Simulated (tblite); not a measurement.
**CH8AlOSi− (SMILES [CH3][AlH2-][O][SiH3]): GFN2-xTB (GBSA dmso)**

What is the energy difference between two shapes of CH8AlOSi− at GFN2-xTB (GBSA dmso)? The job is set up through a Python script.

The results are computed with tblite 0.8.0.

**1. The molecule**

CH8AlOSi− has 12 atoms, charge -1, and is taken as a singlet. SMILES: `[CH3][AlH2-][O][SiH3]`. The shape comes from GFN2-xTB, which is rough for such elements, and wasn't checked as a minimum. This is one conformer, not always the lowest.

Bond lengths: C1–Al2 2.048 Å, Al2–O3 1.756 Å, O3–Si4 1.580 Å, C1–H5 1.099 Å, C1–H6 1.099 Å, C1–H7 1.099 Å, Al2–H8 1.606 Å, Al2–H9 1.606 Å, Si4–H10 1.477 Å, Si4–H11 1.477 Å, Si4–H12 1.478 Å. Some angles: C1–Al2–O3 110.1°, Al2–O3–Si4 179.1°, C1–Al2–H8 111.2°, C1–Al2–H9 111.1°, O3–Al2–H8 106.3°, O3–Al2–H9 106.3°, Al2–C1–H5 110.4°, Al2–C1–H6 115.0°, Al2–C1–H7 114.8°, O3–Si4–H10 111.4°.

**2. Energy and gradient at GFN2-xTB (GBSA dmso)**

script.py reads:

```python
# GFN2-xTB energy and gradient
import json
import numpy as np
from tblite.interface import Calculator

symbols = ["C", "Al", "O", "Si", "H", "H", "H", "H", "H", "H", "H", "H"]
numbers = np.array([6, 13, 8, 14, 1, 1, 1, 1, 1, 1, 1, 1])
positions = np.array([  # bohr
    [0.371936, 4.093374, 0.147002],
    [-2.003374, 1.070454, -0.289733],
    [-0.291585, -1.763738, -0.071299],
    [1.288094, -4.290491, 0.109925],
    [-0.703356, 5.869300, 0.124986],
    [1.434567, 4.122570, 1.931300],
    [1.798944, 4.304361, -1.348206],
    [-4.084813, 0.980541, 1.918167],
    [-3.289541, 1.077314, -3.039624],
    [0.898149, -5.899933, -2.137053],
    [0.555561, -5.787286, 2.347852],
    [4.025381, -3.776466, 0.306703],
])

tb = Calculator("GFN2-xTB", numbers, positions, charge=-1, uhf=0)
tb.add("gbsa-solvation", "dmso")
wfn = tb.singlepoint()

print(f"E(total): {wfn.get('energy') * 627.5095:.8f} kcal/mol")
eps = np.atleast_2d(wfn.get("orbital-energies")) * 27.211386
occ = np.atleast_2d(wfn.get("orbital-occupations"))
filled = occ.sum(axis=0) if eps.shape[0] == 1 else occ[0]
homo = np.nonzero(filled > 0.5)[0].max()
print(f"HOMO {eps[0, homo]:.4f} eV")
if homo + 1 < eps.shape[1]:
    print(f"LUMO {eps[0, homo + 1]:.4f} eV, gap {eps[0, homo + 1] - eps[0, homo]:.4f} eV")
mu = wfn.get("dipole") * 2.541746
print(f"dipole: {np.linalg.norm(mu):.4f} D, components " + " ".join(f"{c:.4f}" for c in mu))
q = wfn.get("charges")
g = wfn.get("gradient")
print("atom     charge      dE/dx        dE/dy        dE/dz   (Eh/bohr)")
for i, s in enumerate(symbols):
    print(f"{s:<2}{i + 1:<3} {q[i]:9.4f} {g[i, 0]:12.7f} {g[i, 1]:12.7f} {g[i, 2]:12.7f}")
print(f"gradient norm {np.linalg.norm(g):.6f} Eh/bohr")
out = {k: np.asarray(wfn.get(k)).tolist() for k in ("energy", "gradient", "charges", "dipole", "orbital-energies", "orbital-occupations")}
out.update(symbols=symbols, positions=(positions * 0.529177210903).tolist())
json.dump(out, open("results.json", "w"))
```

Started as:

```sh
python script.py
```

Log:

```text
------------------------------------------------------------
  cycle        total energy    energy error   density error
------------------------------------------------------------
      1     -13.25131844082  -1.3362203E+01   3.4473570E-01
      2     -13.51067976425  -2.5936132E-01   1.5953466E-01
      3     -13.53048660435  -1.9806840E-02   5.9158484E-02
      4     -13.53211104912  -1.6244448E-03   2.6770140E-02
      5     -13.53245289343  -3.4184430E-04   1.1277896E-02
      6     -13.53255315962  -1.0026619E-04   6.4750544E-03
      7     -13.53256587132  -1.2711702E-05   4.6814194E-03
      8     -13.53256582294   4.8375114E-08   3.3648262E-03
      9     -13.53257001293  -4.1899888E-06   4.5199978E-04
     10     -13.53257034497  -3.3204203E-07   3.4175223E-04
     11     -13.53257029741   4.7563260E-08   1.6518727E-04
     12     -13.53257045139  -1.5398422E-07   8.8806825E-05
     13     -13.53257048231  -3.0919661E-08   1.8588222E-05
------------------------------------------------------------

 total:                                   0.006 sec
E(total): -8491.81653707 kcal/mol
HOMO -9.3235 eV
LUMO -4.4875 eV, gap 4.8359 eV
dipole: 4.9037 D, components 4.8124 -0.5744 0.7464
atom     charge      dE/dx        dE/dy        dE/dz   (Eh/bohr)
C 1     -0.2184    0.0020847   -0.0003437    0.0003876
Al2      0.3885   -0.0239149    0.0016521   -0.0036904
O 3     -0.4791    0.0092688   -0.0119564    0.0012488
Si4      0.5326   -0.0064665    0.0107866   -0.0007029
H 5     -0.0209   -0.0005661    0.0001869   -0.0000970
H 6     -0.0058    0.0015083    0.0011454    0.0011844
H 7     -0.0062    0.0018175    0.0012561   -0.0007681
H 8     -0.3781    0.0073749    0.0008178   -0.0034125
H 9     -0.3788    0.0059674    0.0006089    0.0056078
H 10    -0.1468    0.0009565   -0.0011649    0.0005710
H 11    -0.1458    0.0011015   -0.0011526   -0.0004604
H 12    -0.1412    0.0008679   -0.0018363    0.0001317
gradient norm 0.033711 Eh/bohr
```

Wall time 0.16 s (1 thread of Arm Neoverse V1, shared host).

**3. The distorted shape, same level**

calc.py reads:

```python
import json
import numpy as np
from tblite.interface import Calculator

symbols = ["C", "Al", "O", "Si", "H", "H", "H", "H", "H", "H", "H", "H"]
numbers = np.array([6, 13, 8, 14, 1, 1, 1, 1, 1, 1, 1, 1])
positions = np.array([  # bohr
    [0.406575, 4.138861, 0.254440],
    [-2.126445, 1.132528, -0.170693],
    [-0.270459, -1.787764, -0.017582],
    [1.279403, -4.301274, 0.175008],
    [-0.485153, 5.975579, 0.085476],
    [1.420590, 4.052281, 1.935837],
    [1.777845, 4.304475, -1.370851],
    [-4.109499, 0.988351, 2.113530],
    [-3.430913, 1.098324, -2.868455],
    [0.778758, -5.897573, -2.087327],
    [0.633328, -5.779208, 2.556747],
    [3.986816, -3.689898, 0.278393],
])

xtb = Calculator("GFN2-xTB", numbers, positions, charge=-1, uhf=0)
xtb.add("gbsa-solvation", "dmso")
sp = xtb.singlepoint()

print(f"total energy: {sp.get('energy') * 27.211386:.8f} eV")
eps = np.atleast_2d(sp.get("orbital-energies")) * 27.211386
occ = np.atleast_2d(sp.get("orbital-occupations"))
filled = occ.sum(axis=0) if eps.shape[0] == 1 else occ[0]
homo = np.nonzero(filled > 0.5)[0].max()
print(f"HOMO {eps[0, homo]:.4f} eV")
if homo + 1 < eps.shape[1]:
    print(f"LUMO {eps[0, homo + 1]:.4f} eV, gap {eps[0, homo + 1] - eps[0, homo]:.4f} eV")
mu = sp.get("dipole") * 2.541746
print(f"Dipole moment: {np.linalg.norm(mu):.4f} D, components " + " ".join(f"{c:.4f}" for c in mu))
q = sp.get("charges")
g = sp.get("gradient")
print("atom     charge      dE/dx        dE/dy        dE/dz   (Eh/bohr)")
for i, s in enumerate(symbols):
    print(f"{s:<2}{i + 1:<3} {q[i]:9.4f} {g[i, 0]:12.7f} {g[i, 1]:12.7f} {g[i, 2]:12.7f}")
print(f"gradient norm {np.linalg.norm(g):.6f} Eh/bohr")
out = {k: np.asarray(sp.get(k)).tolist() for k in ("energy", "gradient", "charges", "dipole", "orbital-energies", "orbital-occupations")}
out.update(symbols=symbols, positions=(positions * 0.529177210903).tolist())
json.dump(out, open("results.json", "w"))
```

Started as:

```sh
python calc.py
```

Log:

```text
------------------------------------------------------------
  cycle        total energy    energy error   density error
------------------------------------------------------------
      1     -13.23731021859  -1.3351083E+01   3.4834543E-01
      2     -13.50292496897  -2.6561475E-01   1.6456111E-01
      3     -13.52184148636  -1.8916517E-02   6.0850922E-02
      4     -13.52369142320  -1.8499368E-03   2.7898296E-02
      5     -13.52408582523  -3.9440203E-04   1.1410728E-02
      6     -13.52416923528  -8.3410052E-05   5.5038042E-03
      7     -13.52419226952  -2.3034235E-05   3.1147012E-03
      8     -13.52419275074  -4.8121911E-07   2.3008798E-03
      9     -13.52419453773  -1.7869942E-06   4.2182585E-04
     10     -13.52419496026  -4.2253029E-07   1.9992915E-04
     11     -13.52419490284   5.7419809E-08   1.5378199E-04
     12     -13.52419503365  -1.3080780E-07   7.8165268E-05
     13     -13.52419506071  -2.7060704E-08   1.6042823E-05
------------------------------------------------------------

 total:                                   0.006 sec
total energy: -368.01209214 eV
HOMO -9.2587 eV
LUMO -4.4551 eV, gap 4.8036 eV
Dipole moment: 4.5079 D, components 4.4899 -0.2228 0.3341
atom     charge      dE/dx        dE/dy        dE/dz   (Eh/bohr)
C 1     -0.2274    0.0171540    0.0065806    0.0512013
Al2      0.3858   -0.0377007    0.0069012   -0.0048028
O 3     -0.4877    0.0230861   -0.0301614    0.0006678
Si4      0.5354   -0.0049665    0.0188052   -0.0054915
H 5     -0.0154    0.0081719   -0.0069639   -0.0088293
H 6      0.0131   -0.0195621   -0.0012551   -0.0283872
H 7     -0.0186    0.0043223    0.0102442   -0.0134622
H 8     -0.3612    0.0066176    0.0010343   -0.0028251
H 9     -0.3557    0.0071652    0.0007820    0.0063218
H 10    -0.1534   -0.0005677   -0.0009349   -0.0038813
H 11    -0.1713   -0.0014317   -0.0054899    0.0095859
H 12    -0.1436   -0.0022882    0.0004577   -0.0000973
gradient norm 0.091003 Eh/bohr
```

Run time: 0.16 s. Hardware: 1 thread of Arm Neoverse V1, shared host.

**4. Summary of results**

Level: GFN2-xTB (GBSA dmso).

| quantity | value |
| --- | --- |
| first shape: total energy | -13.53257 Eh |
| first shape: HOMO energy | -9.32 eV |
| first shape: LUMO energy | -4.49 eV |
| first shape: HOMO–LUMO gap | 4.84 eV |
| first shape: largest force on an atom | 1.247 eV/Å |
| distorted shape: total energy | -13.52420 Eh |
| distorted shape: HOMO energy | -9.26 eV |
| distorted shape: LUMO energy | -4.46 eV |
| distorted shape: HOMO–LUMO gap | 4.80 eV |
| distorted shape: largest force on an atom | 2.797 eV/Å |
| energy change with the atoms displaced | 0.228 eV |

**Reading.** With the atoms displaced the energy rises by 0.23 eV (5.3 kcal/mol). The first shape isn't relaxed at this level, so the change isn't measured from a minimum. The largest force (first shape) is 1.25 eV/Å: the shape isn't a stationary point for this species at this level.
